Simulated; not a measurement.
# Na2N: a trial structure relaxed, part 2 of 2

Aim: relax Na2N from this start, random cell with space group Cmc2_1 (No. 36), and see where it ends.

DFT PBE, scalar-relativistic, plane waves, PAW.

### Step 3. Full relaxation

input.yaml

```yaml
crystal:
  lattice:
    - [3.0715743874, -3.9059205696, 0.0]
    - [3.0715743874, 3.9059205696, 0.0]
    - [0.0, 0.0, 4.3624475877]
  atoms:
    - { symbol: Na, position: [0.0879659485, 0.3425325014, 0.25] }
    - { symbol: Na, position: [0.6574674986, 0.9120340515, 0.25] }
    - { symbol: Na, position: [0.9120340515, 0.6574674986, 0.75] }
    - { symbol: Na, position: [0.3425325014, 0.0879659485, 0.75] }
    - { symbol: "N", position: [0.1518641106, 0.8481358894, 0.25] }
    - { symbol: "N", position: [0.8481358894, 0.1518641106, 0.75] }
basis:
  ecutwfc: 420
kpoints:
  mp_grid: { grid: [8, 8, 10] }
hamiltonian:
  xc: pbe
scf:
  occupations: { method: gaussian, width: 0.1 }
output:
  forces: true
  stress: true
  eigenvalues: true
relax:
  adjacent_minimum: "off"
  f_tol: 0.01
  max_steps: 80
  cell: { stress_tol: 0.05 }
```

Started as:

```console
$ dft run input.yaml --threads 1 --pin off --max-ram 2560MiB --backend cpu --events-out ev --progress --plain --runs-dir out
```

The log of the run:

```text
Warning: RAYON_NUM_THREADS=1 ignored (pool sized by the plan → 1); use --threads N
Engine: dft, x86_64-unknown-linux-gnu
Pseudopotentials: kind: paw
Pseudopotential: Na, paw, valence charge 9, recommended cutoff 420 eV (normal), Na.paw
Pseudopotential: N, paw, valence charge 5, recommended cutoff 420 eV (normal), N.paw
Functional definition: PBE
  parameter kappa = 0.804
  parameter beta = 0.06672455060314922
  exchange = pbe_x(kappa = kappa, mu = beta*pi^2/3)
  correlation = pbe_c(beta = beta)
Crystal: 6 atoms, lattice volume = 104.675 Å³
Basis set: ecut = 420 eV, 2041 PW (Γ), exchange–correlation on 72×72×60 points (8 copies of the dense FFT grid, shifted against one another)
Bands: 29, of which v1, the nominal top of the filled ones, is band 23 counted from 1 (22 counted from 0)
Symmetry: 8 space group operations
Space group: Cmcm (ITA 63), of the structure as read, at distance tolerance 4.7e-5 Å
k-points: 126 of 640
Non-local potential: Na, projectors of the file, l = 0: 3, l = 1: 2, l = 2: 1
Non-local potential: N, projectors of the file, l = 0: 2, l = 1: 2, l = 2: 1
PAW form: soft (Blöchl's): semilocal exchange-correlation on the pseudo side does not see the compensation charge
PAW one-centre angular grid: Na, 110 points (default); XC on 64 Gauss nodes
PAW one-centre angular grid: N, 110 points (default); XC on 64 Gauss nodes
Initial density: superposition of atomic densities (neutral atoms: chi_scale 0, normalization atom), corrected by the library's trained network
Initial wavefunctions: pseudopotential atomic-orbital guess
Functional: x = pbe(κ = 0.804, μ = 0.2195149727645171), c = pbe(β = 0.06672455060314922)
SCF iter   1: F=—  HF=-6710.025404 eV  |F-HF|=—  |Δ(HF+E_count)|=         —  Δρ=3.55e-3  dr2=2.18e-2  ethr=1.77e-3  ⟨swp⟩=5.8  Hψ=14251  notcnv=0  defer=17
preconditioner: auto → LDOS  [metal: Δε(μ)=0.004 eV  Ē_g=20.553 eV  σ=0.100 eV  W_gap=0.02  n_scr=22 (ndim 8)  ℏωp=22.4 eV  f_vac=0.153  D(μ)=13.76/eV (n_scr^D=204)  β→1.0]
SCF iter   2: F=—  HF=-6710.020104 eV  |F-HF|=—  |Δ(HF+E_count)|=   5.30e-3  Δρ=2.23e-3  dr2=5.90e-3  ethr=4.73e-5  ⟨swp⟩=2.4  Hψ=5531  notcnv=0  defer=18
SCF iter   3: F=—  HF=-6710.020660 eV  |F-HF|=—  |Δ(HF+E_count)|=   5.57e-4  Δρ=1.98e-3  dr2=3.39e-3  ethr=1.28e-5  ⟨swp⟩=2.4  Hψ=6542  notcnv=0  defer=18
SCF iter   4: F=—  HF=-6710.020042 eV  |F-HF|=—  |Δ(HF+E_count)|=   6.18e-4  Δρ=8.85e-4  dr2=8.47e-4  ethr=7.38e-6  ⟨swp⟩=2.1  Hψ=5979  notcnv=0  defer=19
SCF iter   5: F=—  HF=-6710.020248 eV  |F-HF|=—  |Δ(HF+E_count)|=   2.06e-4  Δρ=3.96e-4  dr2=1.17e-4  ethr=1.84e-6  ⟨swp⟩=2.0  Hψ=4365  notcnv=0  defer=20
SCF iter   6: F=—  HF=-6710.020292 eV  |F-HF|=—  |Δ(HF+E_count)|=   4.38e-5  Δρ=1.49e-4  dr2=1.43e-5  ethr=2.53e-7  ⟨swp⟩=2.0  Hψ=4481  notcnv=0  defer=20
SCF iter   7: F=—  HF=-6710.020143 eV  |F-HF|=—  |Δ(HF+E_count)|=   1.49e-4  Δρ=4.69e-5  dr2=1.15e-6  ethr=3.11e-8  ⟨swp⟩=2.0  Hψ=6020  notcnv=0  defer=20
SCF iter   8: F=-6710.020146 eV  HF=-6710.020145 eV  |F-HF|=4.36e-7  |Δ(HF+E_count)|=   2.55e-6  Δρ=1.27e-5  dr2=9.55e-8  ethr=2.17e-10  ⟨swp⟩=6.6  Hψ=16259  notcnv=0
SCF 1 converged in 8 iterations: F = -6710.020146 eV  dr2 = 9.55e-8
relax step   1: F+E_penalty+E_count = -6710.02014566 eV  Δ(F+E_penalty+E_count) = +0.000e0 eV  max|allowed force component| = 1.826e-2 eV/Å  Δτ_max = 0.0000 Å  P = +0.090 GPa  Ω = 104.675 Å³  (8 SCF iters, dr2 threshold 1.00e-7 eV, accepted)
Crystal: 6 atoms, lattice volume = 104.793 Å³
Basis set: ecut = 420 eV, 2049 PW (Γ), exchange–correlation on 72×72×60 points (8 copies of the dense FFT grid, shifted against one another)
Initial density: handed on by an earlier stage of this run
Initial wavefunctions: those handed on with the density
iter 1 solved again at ethr=2.18e-7 eV; its pass at ethr=3.10e-3 eV (dr2=1.00e-4 eV) is discarded
SCF iter   1: F=—  HF=-6710.020613 eV  |F-HF|=—  |Δ(HF+E_count)|=         —  Δρ=4.02e-4  dr2=1.04e-4  ethr=2.18e-7  ⟨swp⟩=2.0  Hψ=16781  notcnv=0
preconditioner: auto → LDOS  [metal: Δε(μ)=0.004 eV  Ē_g=20.525 eV  σ=0.100 eV  W_gap=0.02  n_scr=22 (ndim 8)  ℏωp=22.4 eV  f_vac=0.144  D(μ)=14.07/eV (n_scr^D=204)  β→1.0]
SCF iter   2: F=—  HF=-6710.020401 eV  |F-HF|=—  |Δ(HF+E_count)|=   2.11e-4  Δρ=2.09e-4  dr2=2.74e-5  ethr=2.18e-7  ⟨swp⟩=2.0  Hψ=6153  notcnv=0
SCF iter   3: F=—  HF=-6710.020395 eV  |F-HF|=—  |Δ(HF+E_count)|=   6.18e-6  Δρ=6.68e-5  dr2=2.59e-6  ethr=5.97e-8  ⟨swp⟩=2.0  Hψ=4562  notcnv=0
SCF iter   4: F=—  HF=-6710.020395 eV  |F-HF|=—  |Δ(HF+E_count)|=   1.08e-7  Δρ=1.94e-5  dr2=5.27e-7  ethr=5.63e-9  ⟨swp⟩=1.0  Hψ=3654  notcnv=0
SCF iter   5: F=—  HF=-6710.020395 eV  |F-HF|=—  |Δ(HF+E_count)|=   2.56e-7  Δρ=1.21e-5  dr2=1.97e-7  ethr=3.67e-10  ⟨swp⟩=4.9  Hψ=13016  notcnv=0
SCF iter   6: F=-6710.020395 eV  HF=-6710.020395 eV  |F-HF|=2.58e-8  |Δ(HF+E_count)|=   3.60e-8  Δρ=6.77e-6  dr2=5.78e-8  ethr=3.67e-10  ⟨swp⟩=3.2  Hψ=9798  notcnv=0
SCF 2 converged in 6 iterations: F = -6710.020395 eV  dr2 = 5.78e-8
relax step   2: F+E_penalty+E_count = -6710.02039512 eV  Δ(F+E_penalty+E_count) = -2.495e-4 eV  max|allowed force component| = 8.043e-3 eV/Å  Δτ_max = 0.0039 Å  P = +0.041 GPa  Ω = 104.793 Å³  energy of the carried Pulay correction = -1.274e-4 eV  (6 SCF iters, dr2 threshold 1.69e-7 eV, accepted)
Crystal: 6 atoms, lattice volume = 104.901 Å³
Basis set: ecut = 420 eV, 2057 PW (Γ), exchange–correlation on 72×72×60 points (8 copies of the dense FFT grid, shifted against one another)
iter 1 solved again at ethr=1.55e-7 eV; its pass at ethr=3.10e-3 eV (dr2=7.14e-5 eV) is discarded
SCF iter   1: F=—  HF=-6710.020614 eV  |F-HF|=—  |Δ(HF+E_count)|=         —  Δρ=3.63e-4  dr2=5.77e-5  ethr=1.55e-7  ⟨swp⟩=2.0  Hψ=16337  notcnv=0
preconditioner: auto → LDOS  [metal: Δε(μ)=0.005 eV  Ē_g=20.520 eV  σ=0.100 eV  W_gap=0.03  n_scr=22 (ndim 8)  ℏωp=22.3 eV  f_vac=0.144  D(μ)=14.04/eV (n_scr^D=204)  β→1.0]
SCF iter   2: F=—  HF=-6710.020416 eV  |F-HF|=—  |Δ(HF+E_count)|=   1.97e-4  Δρ=2.48e-4  dr2=2.99e-5  ethr=1.25e-7  ⟨swp⟩=2.0  Hψ=4570  notcnv=0
SCF iter   3: F=—  HF=-6710.020410 eV  |F-HF|=—  |Δ(HF+E_count)|=   6.30e-6  Δρ=5.50e-5  dr2=4.48e-6  ethr=6.51e-8  ⟨swp⟩=1.1  Hψ=3661  notcnv=0
SCF iter   4: F=—  HF=-6710.020410 eV  |F-HF|=—  |Δ(HF+E_count)|=   2.96e-9  Δρ=4.79e-5  dr2=1.88e-6  ethr=9.75e-9  ⟨swp⟩=1.7  Hψ=4197  notcnv=0
SCF iter   5: F=—  HF=-6710.020410 eV  |F-HF|=—  |Δ(HF+E_count)|=   6.88e-8  Δρ=2.08e-5  dr2=5.02e-7  ethr=4.08e-9  ⟨swp⟩=1.8  Hψ=3880  notcnv=0
SCF iter   6: F=—  HF=-6710.020410 eV  |F-HF|=—  |Δ(HF+E_count)|=   8.90e-8  Δρ=7.72e-6  dr2=6.30e-8  ethr=1.09e-9  ⟨swp⟩=2.0  Hψ=4318  notcnv=0
SCF iter   7: F=-6710.020410 eV  HF=-6710.020410 eV  |F-HF|=2.42e-9  |Δ(HF+E_count)|=   4.10e-8  Δρ=3.85e-6  dr2=9.08e-9  ethr=1.00e-10  ⟨swp⟩=4.0  Hψ=10804  notcnv=0
SCF 3 converged in 7 iterations: F = -6710.020410 eV  dr2 = 9.08e-9
relax step   3: F+E_penalty+E_count = -6710.02041022 eV  Δ(F+E_penalty+E_count) = -1.509e-5 eV  max|allowed force component| = 1.650e-3 eV/Å  Δτ_max = 0.0014 Å  P = -0.001 GPa  Ω = 104.901 Å³  energy of the carried Pulay correction = -2.447e-4 eV  (7 SCF iters, dr2 threshold 4.61e-8 eV, accepted)
Initial wavefunctions: pseudopotential atomic-orbital guess (no wavefunctions were taken with the density)
iter 1 solved again at ethr=3.37e-8 eV; its pass at ethr=3.10e-3 eV (dr2=1.55e-5 eV) is discarded
SCF iter   1: F=—  HF=-6710.019671 eV  |F-HF|=—  |Δ(HF+E_count)|=         —  Δρ=2.03e-4  dr2=2.66e-6  ethr=3.37e-8  ⟨swp⟩=3.1  Hψ=24054  notcnv=0
preconditioner: auto → LDOS  [metal: Δε(μ)=0.006 eV  Ē_g=20.522 eV  σ=0.100 eV  W_gap=0.03  n_scr=22 (ndim 8)  ℏωp=22.3 eV  f_vac=0.143  D(μ)=14.06/eV (n_scr^D=204)  β→1.0]
SCF iter   2: F=—  HF=-6710.020740 eV  |F-HF|=—  |Δ(HF+E_count)|=   1.07e-3  Δρ=2.12e-5  dr2=5.54e-7  ethr=5.78e-9  ⟨swp⟩=2.0  Hψ=6669  notcnv=0
SCF iter   3: F=—  HF=-6710.020739 eV  |F-HF|=—  |Δ(HF+E_count)|=   5.11e-7  Δρ=8.40e-6  dr2=1.06e-7  ethr=1.20e-9  ⟨swp⟩=1.9  Hψ=4000  notcnv=0
SCF iter   4: F=—  HF=-6710.020740 eV  |F-HF|=—  |Δ(HF+E_count)|=   5.48e-7  Δρ=6.66e-6  dr2=5.10e-8  ethr=2.30e-10  ⟨swp⟩=1.6  Hψ=3746  notcnv=0
SCF iter   5: F=—  HF=-6710.020740 eV  |F-HF|=—  |Δ(HF+E_count)|=   1.93e-8  Δρ=2.82e-6  dr2=1.13e-8  ethr=1.11e-10  ⟨swp⟩=2.0  Hψ=3991  notcnv=0
SCF iter   6: F=—  HF=-6710.020740 eV  |F-HF|=—  |Δ(HF+E_count)|=   4.30e-9  Δρ=1.91e-6  dr2=4.62e-9  ethr=2.46e-11  ⟨swp⟩=1.0  Hψ=3659  notcnv=0
SCF iter   7: F=—  HF=-6710.020740 eV  |F-HF|=—  |Δ(HF+E_count)|=   8.61e-9  Δρ=8.53e-7  dr2=8.91e-10  ethr=1.00e-11  ⟨swp⟩=2.0  Hψ=4204  notcnv=0
SCF iter   8: F=-6710.020740 eV  HF=-6710.020740 eV  |F-HF|=2.46e-11  |Δ(HF+E_count)|=  6.08e-10  Δρ=1.66e-7  dr2=1.74e-11  ethr=1.00e-12  ⟨swp⟩=2.8  Hψ=12023  notcnv=0
SCF 4 converged in 8 iterations: F = -6710.020740 eV  dr2 = 1.74e-11
relax step   4: F+E_penalty+E_count = -6710.02073999 eV  Δ(F+E_penalty+E_count) = -3.298e-4 eV  max|allowed force component| = 1.670e-3 eV/Å  Δτ_max = 0.0000 Å  P = +0.004 GPa  Ω = 104.901 Å³  stress off target by 3.32e-2 GPa  SCF on the basis re-selected at this cell (its energy is not comparable with the rows above)  (8 SCF iters)
basis re-selected at this cell: Δ(F+E_penalty+E_count) = -3.298e-4 eV, ΔP = +0.004 GPa vs the last step (what re-selecting the basis moved, of the pressure what is left beyond the Pulay correction that the steps carried, after the strain that the cell walked since its last selection, with what the two solves' SCF thresholds leave and, on support functions, any second-order correction that the steps lacked; it is no measure of the basis error at this ecutwfc). This SCF's stress stands 3.32e-2 GPa from its target on what of the cell is left free (relax.cell.stress_tol is 5.00e-2 GPa) and its largest allowed force component is 1.67e-3 eV/Å (relax.f_tol is 1.00e-2 eV/Å): within both
SCF converged after 8 iterations
Free energy (F): -6710.020740 eV
Harris-Foulkes:  -6710.020740 eV  (|F-HF|=2.46e-11)
Internal energy: -6709.950471 eV  (E = F + TS)
E sigma→0 (E₀):  -6709.985605 eV
Entropy (-TS):   -0.070269 eV (-11.712 meV/atom)
Fermi energy:    3.185257 eV
--- Per-component energies (eV) ---
  E_band       = -866.796967
  E_kinetic    = 733.316971
  E_local      = -5684.926241  (includes V_loc(G=0)·N_el)
  E_nonlocal   = 554.127379
  E_hartree    = 2037.240345
  E_xc         = -273.908759
  E_vxc        = -349.988098  (∫ρ·V_xc dr)
  E_paw        = -1304.482118  (= ΣΔE_a)
  E_vpaw       = -193.807826  (= ΣTr[D̂ρ^β])
  E_aug_tail   = -0.000049  (compensation charges beyond the density's cutoff)
  E_ewald      = -2771.317999
  E_smearing   = -0.070269  (= −TS)
  E_closure    = 0.000000  (closes the sum)
  Σ components = -6710.020740   (vs F -6710.020740, Δ=0.00e0)
--- Forces (eV/Å), atoms counted from 1 ---
  atom   1  Na     0.00167011     0.00061749    -0.00000000
  atom   2  Na    -0.00167011     0.00061749     0.00000000
  atom   3  Na    -0.00167011    -0.00061749     0.00000000
  atom   4  Na     0.00167011    -0.00061749    -0.00000000
  atom   5  N     -0.00000000     0.00039966    -0.00000000
  atom   6  N      0.00000000    -0.00039966     0.00000000
  max |Σ_I F_I| component: 0.00e0 eV/Å
--- Stress (GPa, compression-positive) ---
        0.033208       0.000000       0.000000
        0.000000      -0.032847       0.000000
        0.000000       0.000000       0.011214
  P = ⅓ Tr σ = 0.0039 GPa (0.039 kbar)
--- Band table (eV; the first three rows and the last of 126) ---
  k-point 0: bands = ["-47.8579", "-47.8286", "-47.8206", "-47.8203", "-19.9244", "-19.9181", "-19.8603", "-19.8044", "-19.7998", "-19.7771", "-19.7384", "-19.7367", "-19.6786", "-19.6693", "-19.6361", "-19.6302", "-8.5889", "-7.9546", "2.0899", "2.2579", "2.4174", "2.6910", "3.1898", "3.3732", "3.8778", "8.7605", "9.5512", "10.7222", "11.0741"]
  k-point 1: bands = ["-47.8571", "-47.8293", "-47.8205", "-47.8203", "-19.9239", "-19.9182", "-19.8566", "-19.8110", "-19.7968", "-19.7901", "-19.7350", "-19.7271", "-19.6840", "-19.6726", "-19.6323", "-19.6279", "-8.5682", "-7.9641", "2.1241", "2.1886", "2.4398", "2.7020", "3.0832", "3.2144", "4.1912", "8.5688", "9.5880", "10.8399", "10.8657"]
  k-point 2: bands = ["-47.8550", "-47.8314", "-47.8205", "-47.8203", "-19.9226", "-19.9183", "-19.8457", "-19.8255", "-19.8124", "-19.7880", "-19.7281", "-19.7144", "-19.6994", "-19.6821", "-19.6230", "-19.6215", "-8.5092", "-7.9938", "2.0367", "2.2123", "2.5013", "2.6913", "2.7288", "3.2397", "4.6747", "8.0851", "9.7004", "10.6339", "11.1621"]
  k-point 125: bands = ["-47.8428", "-47.8428", "-47.8207", "-47.8207", "-19.9303", "-19.9303", "-19.8663", "-19.8663", "-19.7817", "-19.7817", "-19.7431", "-19.7431", "-19.6576", "-19.6576", "-19.6270", "-19.6270", "-8.1090", "-8.1090", "1.4278", "1.4278", "2.4318", "2.4318", "3.1078", "3.1078", "6.5844", "6.5844", "9.9647", "9.9647", "10.2075"]
--- Relaxed structure (3 steps of the walk, 3 accepted, 1 SCFs on fresh bases) ---
  F+E_penalty+E_count = -6710.02073999 eV   max|allowed force component| = 1.670e-3 eV/Å   (the final SCF, on the basis selected at the relaxed cell)
  cell:  # Å, volume = 104.9010 Å³
    - [3.0845412864291086, -3.898562250030788, 4.462947925004582e-19]
    - [3.0845412864291086, 3.898562250030788, -4.462947925004532e-19]
    - [3.5654893969089425e-33, -4.984580731364101e-19, 4.361686530983685]
  atoms:
    - { symbol: Na, position: [0.08843253188497507, 0.3419338734830824, 0.25] }
    - { symbol: Na, position: [0.6580661265169175, 0.9115674681150249, 0.25] }
    - { symbol: Na, position: [0.9115674681150249, 0.6580661265169175, 0.75] }
    - { symbol: Na, position: [0.3419338734830824, 0.08843253188497507, 0.75] }
    - { symbol: N, position: [0.15203366874770347, 0.8479663312522965, 0.25] }
    - { symbol: N, position: [0.8479663312522965, 0.15203366874770347, 0.75] }
```

Wall time 2 min (1 thread of Intel Xeon Platinum 8259CL at 2.50GHz (Skylake/Cascade Lake), shared host); peak memory 0.58 GiB.

Step by step:

```csv
step,energy from step 1 (eV/cell),largest force component (eV/Å),pressure (GPa),volume (Å³)
1,0.0000,0.0183,0.09,104.68
2,-0.0002,0.0080,0.04,104.79
3,-0.0003,0.0016,0.00,104.90
4,-0.0006,0.0017,0.00,104.90
```

Step 1 is the start. Step 4 repeats the geometry before it on a plane-wave basis chosen anew for that cell, so its energy need not be comparable with the rows above.

Lengths and angles in the start's conventional setting:

|  | before | after | change |
| --- | --- | --- | --- |
| a (Å) | 6.143 | 6.169 | +0.4 % |
| b (Å) | 7.812 | 7.797 | -0.2 % |
| c (Å) | 4.362 | 4.362 | 0.0 % |
| volume (Å³/atom) | 17.45 | 17.48 | +0.2 % |
| shortest distance (Å) | 2.457 | 2.462 | +0.2 % |
| space group (0.01 Å) | Cmcm | Cmcm | same |

The run keeps the 8 symmetry operations of the start, so it could not have lowered the symmetry.

### Step 4. Results

This closing draws on all 2 parts. Changes of volume or cell count from the first structure of part 1.

Formation energies count from the elements, computed with the same settings in runs not shown here.

| quantity | value |
| --- | --- |
| cell (conventional) | a = 6.169 Å, b = 7.797 Å, c = 4.362 Å, α = 90.00°, β = 90.00°, γ = 90.00° |
| space group | Cmcm (No. 63) |
| volume | 17.48 Å³/atom |
| gap on the mesh | none (metal) |
| formation energy from the elements | +0.617 eV/atom |

**Reading.** The structure ended in another space group than at the start: Cmc2_1 to Cmcm. The formation energy of +0.62 eV/atom is positive, so the elements lie lower than this structure; another structure of the compound can lie lower. With holes in the anion's p shell and no spin polarisation, a magnetic state may well lie lower, so these values are doubtful.
